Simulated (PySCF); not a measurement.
# BrH5P2Si2: NMR shifts at several levels of theory

Aim: compute the NMR shifts of BrH5P2Si2 (`Br[SiH]1P[SiH2]P1`) at several levels, and see how far they spread and what each costs.

Programs: PySCF 2.14.0, with density-fitted response routines of our own. Each step states its level of theory. These are calculated values for one molecule in the gas phase, unless marked as measured. Atoms count from 0, in the outputs and in this text.

**1. The starting structure**

10 atoms, charge 0, multiplicity 1; geometry from: GFN2-xTB. The atoms were then displaced at random by about 0.01 Å, so the start is not that level's minimum.

Bonds of the start (Å): Br0–Si1 2.24, Si1–P2 2.27, P2–Si3 2.32, Si3–P4 2.26, P4–Si1 2.26, Si1–H5 1.46, P2–H6 1.37, Si3–H7 1.46, Si3–H8 1.45, P4–H9 1.36.

**2. Optimising the geometry at PBE0-D3(BJ)/def2-SVP**

The job: settings as JSON, then the geometry in Å.

```
{"job": {"xc": "PBE0", "basis": "def2-SVP", "d3": "d3bj", "grid": 1, "shake": 0.01, "kind": "geom"}, "charge": 0, "multiplicity": 1}
Br    -0.133420    -3.137980     1.211470
Si    -0.171870    -1.414610    -0.211790
P     -1.670220     0.162550     0.445790
Si     0.252880     1.452830     0.577680
P      1.709730    -0.176990     0.016680
H     -0.397810    -2.002990    -1.523770
H     -1.985140     0.519940    -0.836630
H      0.452780     1.865340     1.959030
H      0.211100     2.562230    -0.353370
H      1.782410     0.148750    -1.306150
```

On the command line:

```bash
$ OMP_NUM_THREADS=1 python probes_run.py task.json out
```

One launch serves the whole session: the jobs run in the order shown.

Log:

```text
step   0  E = -3837.43061949  max force = 0.030134
step   1  E = -3837.43744823  max force = 0.006614
step   2  E = -3837.43794292  max force = 0.001409
step   3  E = -3837.43806826  max force = 0.001118
step   4  E = -3837.43817721  max force = 0.001782
step   5  E = -3837.43836307  max force = 0.001943
step   6  E = -3837.43859799  max force = 0.001869
step   7  E = -3837.43887405  max force = 0.001627
step   8  E = -3837.43918725  max force = 0.001509
step   9  E = -3837.43930317  max force = 0.000898
step  10  E = -3837.43938693  max force = 0.000878
step  11  E = -3837.43943488  max force = 0.000757
step  12  E = -3837.43949901  max force = 0.000860
step  13  E = -3837.43933399  max force = 0.002451
step  14  E = -3837.43942664  max force = 0.002262
step  15  E = -3837.43963196  max force = 0.001251
step  16  E = -3837.43950897  max force = 0.001031
step  17  E = -3837.43957896  max force = 0.000836
step  18  E = -3837.43960535  max force = 0.000411
step  19  E = -3837.43963140  max force = 0.000223
optimisation converged
```

Run time: 2.4 min. Hardware: 1 thread of Arm Neoverse V2, shared host; peak memory 0.52 GiB.

Along the way: (the energy doesn't fall at every step)

| step | energy from step 0 (eV) | largest force component (eV/Å) |
| --- | --- | --- |
| 0 | 0.0000 | 1.5496 |
| 1 | -0.1858 | 0.3401 |
| 2 | -0.1993 | 0.0725 |
| 3 | -0.2027 | 0.0575 |
| 4 | -0.2057 | 0.0916 |
| 5 | -0.2107 | 0.0999 |
| 6 | -0.2171 | 0.0961 |
| 7 | -0.2246 | 0.0837 |
| 8 | -0.2331 | 0.0776 |
| 9 | -0.2363 | 0.0462 |
| 10 | -0.2386 | 0.0451 |
| 11 | -0.2399 | 0.0389 |
| 12 | -0.2416 | 0.0442 |
| 13 | -0.2371 | 0.1260 |
| 14 | -0.2397 | 0.1163 |
| 15 | -0.2452 | 0.0643 |
| 16 | -0.2419 | 0.0530 |
| 17 | -0.2438 | 0.0430 |
| 18 | -0.2445 | 0.0211 |
| 19 | -0.2452 | 0.0115 |

Close pairs (by a distance rule), those that changed most:

| bond | before (Å) | after (Å) | change (Å) |
| --- | --- | --- | --- |
| P4–H9 | 1.364 | 1.436 | +0.072 |
| P2–H6 | 1.368 | 1.437 | +0.069 |
| Si3–H8 | 1.449 | 1.493 | +0.044 |
| Si3–P4 | 2.257 | 2.294 | +0.037 |
| Si1–H5 | 1.456 | 1.492 | +0.036 |
| Si3–H7 | 1.455 | 1.490 | +0.035 |
| P2–Si3 | 2.320 | 2.293 | -0.027 |
| Si1–P4 | 2.264 | 2.273 | +0.009 |

The final coordinates are the input of the step that follows.

| at the end point | value |
| --- | --- |
| point group (found at 0.08 Å tolerance) | Cs |
| rotational constants (GHz, main isotopes) | 1.836, 0.860, 0.718 |
| dipole moment (D) | 2.05 |

**3. NMR shieldings: HF/pcSseg-1**

The job: settings as JSON, then the geometry in Å.

```
{"job": {"kind": "nmr", "xc": "HF", "basis": "pcSseg-1", "pop": false}, "charge": 0, "multiplicity": 1}
Br    -0.532202    -3.580534     1.068459
Si    -0.538354    -1.984888    -0.489529
P     -2.094197    -0.459400     0.159527
Si    -0.142358     0.351300     1.048562
P      1.384934    -0.806523    -0.211200
H     -0.743821    -2.624075    -1.821702
H     -1.848492     0.293545    -1.038952
H     -0.031019    -0.061105     2.476324
H     -0.005077     1.833883     0.935597
H      1.043276     0.002152    -1.348116
```

Level: GIAO HF/pcSseg-1 NMR shielding, non-relativistic, gas phase.

Log:

```text
final grid: 87640 points
cycle   1  E = -3834.2691564227  dE = -8.273e-01  |g| = 5.524e-01  |ddm| = 3.204e+00
cycle   2  E = -3834.3379226760  dE = -6.877e-02  |g| = 2.248e-01  |ddm| = 8.142e-01
cycle   3  E = -3834.3526319621  dE = -1.471e-02  |g| = 5.415e-02  |ddm| = 3.596e-01
cycle   4  E = -3834.3541008241  dE = -1.469e-03  |g| = 1.807e-02  |ddm| = 1.090e-01
cycle   5  E = -3834.3542635822  dE = -1.628e-04  |g| = 4.244e-03  |ddm| = 4.461e-02
cycle   6  E = -3834.3542744443  dE = -1.086e-05  |g| = 1.170e-03  |ddm| = 1.255e-02
cycle   7  E = -3834.3542753545  dE = -9.102e-07  |g| = 3.606e-04  |ddm| = 4.055e-03
cycle   8  E = -3834.3542754290  dE = -7.453e-08  |g| = 7.679e-05  |ddm| = 1.116e-03
cycle   9  E = -3834.3542754335  dE = -4.491e-09  |g| = 1.990e-05  |ddm| = 3.063e-04
cycle  10  E = -3834.3542754339  dE = -3.811e-10  |g| = 5.369e-06  |ddm| = 8.574e-05
converged SCF energy = -3834.3542754339

GIAO shielding tensors (ppm)
atom      isotropic    diamagn.    paramagn.     s11        s22        s33       span
  0 Br    2786.553    3125.141    -338.589   2665.862   2801.990   2891.805    225.943
  1 Si     370.242     874.013    -503.770    331.421    374.457    404.850     73.429
  2 P      550.049     965.943    -415.894    479.100    547.739    623.308    144.208
  3 Si     428.155     874.862    -446.707    403.989    427.986    452.492     48.502
  4 P      550.089     965.469    -415.380    479.337    547.670    623.260    143.923
  5 H       25.980      27.906      -1.926     21.272     24.651     32.016     10.744
  6 H       30.273      30.838      -0.565     26.247     27.799     36.772     10.525
  7 H       27.017      28.501      -1.483     23.812     25.187     32.054      8.242
  8 H       27.017      28.507      -1.489     23.429     24.074     33.549     10.119
  9 H       30.287      30.621      -0.335     26.262     27.820     36.777     10.515
```

It took 9.2 s on 1 thread of Arm Neoverse V2, shared host; peak memory 0.89 GiB.

Shifts follow as δ = σ(reference) − σ, with reference shieldings (ppm) from runs at the same level and on the same kind of geometry: 1H TMS 31.69, 29Si TMS 393.4, 31P H3PO4 356.2, 79Br HBr 2633. The references are single molecules in the gas phase, so shifts against H2O, NH3, PH3, H3PO4 or CFCl3 are not on the usual liquid scales and can be off by tens of ppm. Atoms listed in one row are averaged.

| atoms | environment | σ (ppm) | δ (ppm) |
| --- | --- | --- | --- |
| H5 | hydrogen on a silicon bonded to Br, 2 P, in a 4-membered ring | 25.98 | 5.71 |
| H8 | hydrogen on a silicon bonded to 2 P, in a 4-membered ring | 27.02 | 4.67 |
| H7 | hydrogen on a silicon bonded to 2 P, in a 4-membered ring | 27.02 | 4.67 |
| H6, H9 | hydrogen on a phosphorus bonded to 2 Si, in a 4-membered ring | 30.28 | 1.41 |
| Br0 | bromine bonded to Si | 2787 | -154 |
| Si1 | silicon bonded to Br, 2 P, H, in a 4-membered ring | 370.2 | 23.2 |
| Si3 | silicon bonded to 2 P, 2 H, in a 4-membered ring | 428.2 | -34.7 |
| P2, P4 | phosphorus bonded to 2 Si, H, in a 4-membered ring | 550.1 | -193.9 |

Ring of atoms Si1, P2, Si3, P4: NICS(0) -1.9, NICS(1) -2.1, NICS(1)zz 5.3 ppm (means of both faces).

**4. Nuclear shieldings: LDA/pcSseg-1**

Settings changed since step 3:

```diff
@@ -1,2 +1,2 @@
-{"job": {"kind": "nmr", "xc": "HF", "basis": "pcSseg-1", "pop": false}, "charge": 0, "multiplicity": 1}
+{"job": {"kind": "nmr", "xc": "LDA", "basis": "pcSseg-1", "pop": false}, "charge": 0, "multiplicity": 1}
 Br    -0.532202    -3.580534     1.068459
```

Level: GIAO LDA/pcSseg-1 NMR shielding, non-relativistic, gas phase.

Log:

```text
coarse grid: 45344 points
cycle   1  E = -3830.2156901660  dE = -9.110e-01  |g| = 9.338e-01  |ddm| = 3.350e+00
cycle   2  E = -3830.2005678939  dE =  1.512e-02  |g| = 6.217e-01  |ddm| = 1.149e+00
cycle   3  E = -3830.2345884448  dE = -3.402e-02  |g| = 2.573e-01  |ddm| = 1.044e+00
cycle   4  E = -3830.2536032365  dE = -1.901e-02  |g| = 7.497e-02  |ddm| = 4.866e-01
cycle   5  E = -3830.2548783999  dE = -1.275e-03  |g| = 2.197e-02  |ddm| = 1.219e-01
cycle   6  E = -3830.2550256888  dE = -1.473e-04  |g| = 3.727e-03  |ddm| = 4.006e-02
cycle   7  E = -3830.2550303724  dE = -4.684e-06  |g| = 1.022e-03  |ddm| = 7.261e-03
final grid: 87640 points
cycle   8  E = -3830.2549347410  dE =  5.654e-07  |g| = 1.684e-03  |ddm| = 4.971e-03
cycle   9  E = -3830.2549325020  dE =  2.239e-06  |g| = 2.987e-03  |ddm| = 7.979e-03
cycle  10  E = -3830.2549357082  dE = -3.206e-06  |g| = 2.472e-04  |ddm| = 5.311e-03
cycle  11  E = -3830.2549357238  dE = -1.560e-08  |g| = 4.377e-05  |ddm| = 3.979e-04
cycle  12  E = -3830.2549357242  dE = -4.093e-10  |g| = 1.491e-05  |ddm| = 6.539e-05
converged SCF energy = -3830.2549357242

GIAO shielding tensors (ppm)
atom      isotropic    diamagn.    paramagn.     s11        s22        s33       span
  0 Br    2523.427    3122.568    -599.141   2349.488   2586.351   2634.444    284.956
  1 Si     271.088     878.655    -607.567    199.971    280.360    332.932    132.961
  2 P      425.397     966.842    -541.445    283.326    432.363    560.501    277.174
  3 Si     355.513     879.550    -524.037    325.130    342.583    398.827     73.698
  4 P      425.331     966.822    -541.491    283.739    431.871    560.382    276.644
  5 H       23.624      27.031      -3.406     19.136     22.811     28.925      9.789
  6 H       27.785      28.850      -1.064     24.987     26.272     32.097      7.110
  7 H       25.280      27.721      -2.441     22.731     23.687     29.423      6.692
  8 H       25.197      27.600      -2.403     22.013     22.670     30.908      8.895
  9 H       27.797      28.793      -0.996     25.002     26.290     32.100      7.098
```

Wall time 15 s (1 thread of Arm Neoverse V2, shared host); peak memory 0.76 GiB.

This run: δ Br0 57, Si1 47.3, Si3 -37.2, P2 -149.5, H5 7.20, H8 5.63 ppm (means over like atoms).

**5. Nuclear shieldings: PBE/pcSseg-1**

Settings changed since step 4:

```diff
@@ -1,2 +1,2 @@
-{"job": {"kind": "nmr", "xc": "LDA", "basis": "pcSseg-1", "pop": false}, "charge": 0, "multiplicity": 1}
+{"job": {"kind": "nmr", "xc": "PBE", "basis": "pcSseg-1", "pop": false}, "charge": 0, "multiplicity": 1}
 Br    -0.532202    -3.580534     1.068459
```

With the program's defaults for keys left out, this is: GIAO PBE/pcSseg-1 NMR shielding, non-relativistic, gas phase.

Log:

```text
coarse grid: 45344 points
cycle   1  E = -3837.5828175092  dE = -9.065e-01  |g| = 8.540e-01  |ddm| = 3.366e+00
cycle   2  E = -3837.5699825188  dE =  1.283e-02  |g| = 5.629e-01  |ddm| = 1.031e+00
cycle   3  E = -3837.5986131241  dE = -2.863e-02  |g| = 2.382e-01  |ddm| = 9.455e-01
cycle   4  E = -3837.6154447593  dE = -1.683e-02  |g| = 7.077e-02  |ddm| = 4.518e-01
cycle   5  E = -3837.6166159633  dE = -1.171e-03  |g| = 1.790e-02  |ddm| = 1.111e-01
cycle   6  E = -3837.6167145912  dE = -9.863e-05  |g| = 3.203e-03  |ddm| = 3.431e-02
cycle   7  E = -3837.6167180625  dE = -3.471e-06  |g| = 9.717e-04  |ddm| = 6.555e-03
final grid: 87640 points
cycle   8  E = -3837.6166645970  dE =  4.411e-07  |g| = 1.566e-03  |ddm| = 4.926e-03
cycle   9  E = -3837.6166628175  dE =  1.780e-06  |g| = 2.691e-03  |ddm| = 7.351e-03
cycle  10  E = -3837.6166654376  dE = -2.620e-06  |g| = 2.234e-04  |ddm| = 4.831e-03
cycle  11  E = -3837.6166654499  dE = -1.236e-08  |g| = 3.502e-05  |ddm| = 3.559e-04
cycle  12  E = -3837.6166654502  dE = -2.692e-10  |g| = 1.323e-05  |ddm| = 5.468e-05
converged SCF energy = -3837.6166654502

GIAO shielding tensors (ppm)
atom      isotropic    diamagn.    paramagn.     s11        s22        s33       span
  0 Br    2551.573    3123.323    -571.750   2390.711   2588.677   2675.330    284.618
  1 Si     297.402     878.223    -580.821    229.775    304.640    357.792    128.016
  2 P      446.429     966.795    -520.366    317.942    453.923    567.423    249.482
  3 Si     372.665     878.990    -506.325    346.893    361.868    409.234     62.341
  4 P      446.402     966.759    -520.356    318.329    453.511    567.367    249.038
  5 H       24.334      27.570      -3.237     19.859     23.444     29.698      9.838
  6 H       28.476      29.459      -0.984     25.564     26.913     32.950      7.386
  7 H       25.950      28.215      -2.264     23.307     24.405     30.138      6.830
  8 H       25.833      28.155      -2.322     22.671     23.273     31.554      8.883
  9 H       28.488      29.418      -0.930     25.578     26.931     32.954      7.375
```

Run time: 19 s. Hardware: 1 thread of Arm Neoverse V2, shared host; peak memory 0.94 GiB.

This run: δ Br0 0, Si1 37.2, Si3 -38.1, P2 -150.8, H5 6.86, H8 5.36 ppm (means over like atoms).

**6. Nuclear shieldings: BLYP/pcSseg-1**

Settings changed since step 5:

```diff
@@ -1,2 +1,2 @@
-{"job": {"kind": "nmr", "xc": "PBE", "basis": "pcSseg-1", "pop": false}, "charge": 0, "multiplicity": 1}
+{"job": {"kind": "nmr", "xc": "BLYP", "basis": "pcSseg-1", "pop": false}, "charge": 0, "multiplicity": 1}
 Br    -0.532202    -3.580534     1.068459
```

Level: GIAO BLYP/pcSseg-1 NMR shielding, non-relativistic, gas phase.

Log:

```text
coarse grid: 45344 points
cycle   1  E = -3838.5865748141  dE = -9.091e-01  |g| = 8.644e-01  |ddm| = 3.300e+00
cycle   2  E = -3838.5681838104  dE =  1.839e-02  |g| = 5.951e-01  |ddm| = 1.119e+00
cycle   3  E = -3838.6025869115  dE = -3.440e-02  |g| = 2.629e-01  |ddm| = 1.030e+00
cycle   4  E = -3838.6234583638  dE = -2.087e-02  |g| = 7.175e-02  |ddm| = 4.791e-01
cycle   5  E = -3838.6245868536  dE = -1.128e-03  |g| = 1.887e-02  |ddm| = 1.095e-01
cycle   6  E = -3838.6246958111  dE = -1.090e-04  |g| = 3.479e-03  |ddm| = 3.643e-02
cycle   7  E = -3838.6246998348  dE = -4.024e-06  |g| = 1.153e-03  |ddm| = 7.278e-03
final grid: 87640 points
cycle   8  E = -3838.6246406005  dE =  6.753e-07  |g| = 1.884e-03  |ddm| = 6.147e-03
cycle   9  E = -3838.6246378922  dE =  2.708e-06  |g| = 3.274e-03  |ddm| = 8.928e-03
cycle  10  E = -3838.6246418496  dE = -3.957e-06  |g| = 2.704e-04  |ddm| = 5.865e-03
cycle  11  E = -3838.6246418674  dE = -1.777e-08  |g| = 3.889e-05  |ddm| = 4.107e-04
cycle  12  E = -3838.6246418678  dE = -3.693e-10  |g| = 1.513e-05  |ddm| = 6.318e-05
converged SCF energy = -3838.6246418678

GIAO shielding tensors (ppm)
atom      isotropic    diamagn.    paramagn.     s11        s22        s33       span
  0 Br    2530.529    3123.682    -593.154   2359.332   2552.462   2679.793    320.462
  1 Si     281.149     878.318    -597.168    212.024    289.288    342.136    130.112
  2 P      415.857     967.235    -551.378    273.117    430.629    543.823    270.705
  3 Si     357.534     879.407    -521.873    330.347    348.478    393.777     63.430
  4 P      415.843     967.297    -551.454    273.490    430.248    543.790    270.300
  5 H       24.652      27.829      -3.176     20.221     23.773     29.963      9.742
  6 H       28.766      30.412      -1.646     26.054     27.347     32.897      6.844
  7 H       26.308      28.797      -2.489     23.719     24.798     30.407      6.687
  8 H       26.154      28.805      -2.650     23.075     23.640     31.749      8.674
  9 H       28.778      30.410      -1.632     26.067     27.366     32.901      6.834
```

Run time: 18 s. Hardware: 1 thread of Arm Neoverse V2, shared host; peak memory 0.94 GiB.

This run: δ Br0 -17, Si1 42.3, Si3 -34.1, P2 -130.4, H5 6.71, H8 5.21 ppm (means over like atoms).

**7. Nuclear shieldings: BP86/pcSseg-1**

Settings changed since step 6:

```diff
@@ -1,2 +1,2 @@
-{"job": {"kind": "nmr", "xc": "BLYP", "basis": "pcSseg-1", "pop": false}, "charge": 0, "multiplicity": 1}
+{"job": {"kind": "nmr", "xc": "BP86", "basis": "pcSseg-1", "pop": false}, "charge": 0, "multiplicity": 1}
 Br    -0.532202    -3.580534     1.068459
```

With the program's defaults for keys left out, this is: GIAO BP86/pcSseg-1 NMR shielding, non-relativistic, gas phase.

Log:

```text
coarse grid: 45344 points
cycle   1  E = -3838.9904960697  dE = -9.045e-01  |g| = 8.480e-01  |ddm| = 3.329e+00
cycle   2  E = -3838.9760774617  dE =  1.442e-02  |g| = 5.647e-01  |ddm| = 1.039e+00
cycle   3  E = -3839.0057439685  dE = -2.967e-02  |g| = 2.445e-01  |ddm| = 9.587e-01
cycle   4  E = -3839.0236852274  dE = -1.794e-02  |g| = 7.047e-02  |ddm| = 4.563e-01
cycle   5  E = -3839.0248180808  dE = -1.133e-03  |g| = 1.800e-02  |ddm| = 1.092e-01
cycle   6  E = -3839.0249183894  dE = -1.003e-04  |g| = 3.187e-03  |ddm| = 3.444e-02
cycle   7  E = -3839.0249217837  dE = -3.394e-06  |g| = 1.014e-03  |ddm| = 6.553e-03
final grid: 87640 points
cycle   8  E = -3839.0248649378  dE =  4.898e-07  |g| = 1.634e-03  |ddm| = 5.163e-03
cycle   9  E = -3839.0248629841  dE =  1.954e-06  |g| = 2.813e-03  |ddm| = 7.677e-03
cycle  10  E = -3839.0248658640  dE = -2.880e-06  |g| = 2.310e-04  |ddm| = 5.038e-03
cycle  11  E = -3839.0248658772  dE = -1.321e-08  |g| = 3.592e-05  |ddm| = 3.630e-04
cycle  12  E = -3839.0248658775  dE = -3.020e-10  |g| = 1.357e-05  |ddm| = 5.588e-05
converged SCF energy = -3839.0248658775

GIAO shielding tensors (ppm)
atom      isotropic    diamagn.    paramagn.     s11        s22        s33       span
  0 Br    2548.789    3123.517    -574.727   2383.402   2582.379   2680.587    297.186
  1 Si     294.242     878.328    -584.086    226.613    301.521    354.593    127.980
  2 P      440.521     966.998    -526.476    308.110    449.858    563.597    255.487
  3 Si     369.953     879.188    -509.235    343.887    359.653    406.318     62.431
  4 P      440.495     966.995    -526.500    308.491    449.454    563.539    255.049
  5 H       24.413      27.617      -3.204     19.947     23.518     29.774      9.827
  6 H       28.538      29.693      -1.155     25.656     27.004     32.955      7.300
  7 H       26.031      28.339      -2.309     23.396     24.487     30.208      6.812
  8 H       25.911      28.303      -2.392     22.755     23.357     31.622      8.867
  9 H       28.550      29.667      -1.117     25.670     27.022     32.959      7.289
```

Run time: 18 s. Hardware: 1 thread of Arm Neoverse V2, shared host; peak memory 0.94 GiB.

Key values: δ Br0 -2, Si1 39.7, Si3 -36.0, P2 -146.0, H5 6.85, H8 5.35 ppm (means over like atoms).

**8. NMR shieldings: OPBE/pcSseg-1**

Settings changed since step 7:

```diff
@@ -1,2 +1,2 @@
-{"job": {"kind": "nmr", "xc": "BP86", "basis": "pcSseg-1", "pop": false}, "charge": 0, "multiplicity": 1}
+{"job": {"kind": "nmr", "xc": "OPBE", "basis": "pcSseg-1", "pop": false}, "charge": 0, "multiplicity": 1}
 Br    -0.532202    -3.580534     1.068459
```

With the program's defaults for keys left out, this is: GIAO OPBE/pcSseg-1 NMR shielding, non-relativistic, gas phase.

Log:

```text
coarse grid: 45344 points
cycle   1  E = -3839.1930406128  dE = -9.186e-01  |g| = 6.875e-01  |ddm| = 3.452e+00
cycle   2  E = -3839.1827869898  dE =  1.025e-02  |g| = 3.911e-01  |ddm| = 9.670e-01
cycle   3  E = -3839.1985869551  dE = -1.580e-02  |g| = 2.377e-01  |ddm| = 9.171e-01
cycle   4  E = -3839.2173520554  dE = -1.877e-02  |g| = 5.301e-02  |ddm| = 4.245e-01
cycle   5  E = -3839.2179055317  dE = -5.535e-04  |g| = 1.460e-02  |ddm| = 8.285e-02
cycle   6  E = -3839.2179784815  dE = -7.295e-05  |g| = 2.341e-03  |ddm| = 2.784e-02
cycle   7  E = -3839.2179802408  dE = -1.759e-06  |g| = 7.628e-04  |ddm| = 4.502e-03
final grid: 87640 points
cycle   8  E = -3839.2179119472  dE =  8.072e-08  |g| = 1.133e-03  |ddm| = 4.507e-03
cycle   9  E = -3839.2179112150  dE =  7.322e-07  |g| = 1.839e-03  |ddm| = 4.887e-03
cycle  10  E = -3839.2179123733  dE = -1.158e-06  |g| = 1.183e-04  |ddm| = 3.120e-03
cycle  11  E = -3839.2179123776  dE = -4.333e-09  |g| = 2.755e-05  |ddm| = 2.501e-04
cycle  12  E = -3839.2179123778  dE = -1.346e-10  |g| = 7.562e-06  |ddm| = 4.481e-05
converged SCF energy = -3839.2179123778

GIAO shielding tensors (ppm)
atom      isotropic    diamagn.    paramagn.     s11        s22        s33       span
  0 Br    2593.338    3125.020    -531.683   2445.842   2619.319   2714.852    269.010
  1 Si     333.044     877.990    -544.946    269.794    337.449    391.890    122.095
  2 P      493.709     966.771    -473.062    390.767    496.251    594.110    203.343
  3 Si     400.293     878.442    -478.149    376.876    391.455    432.548     55.672
  4 P      493.722     966.630    -472.908    391.164    495.922    594.081    202.918
  5 H       24.533      27.537      -3.004     20.042     23.556     30.000      9.958
  6 H       28.636      28.853      -0.217     25.359     26.872     33.677      8.318
  7 H       26.042      27.864      -1.822     23.227     24.520     30.379      7.152
  8 H       25.959      27.843      -1.884     22.750     23.313     31.813      9.064
  9 H       28.648      28.793      -0.145     25.373     26.890     33.681      8.308
```

Wall time 17 s (1 thread of Arm Neoverse V2, shared host); peak memory 0.94 GiB.

In short: δ Br0 -32, Si1 27.2, Si3 -40.0, P2 -169.8, H5 6.70, H8 5.27 ppm (means over like atoms).

[end of part 1 of 2]
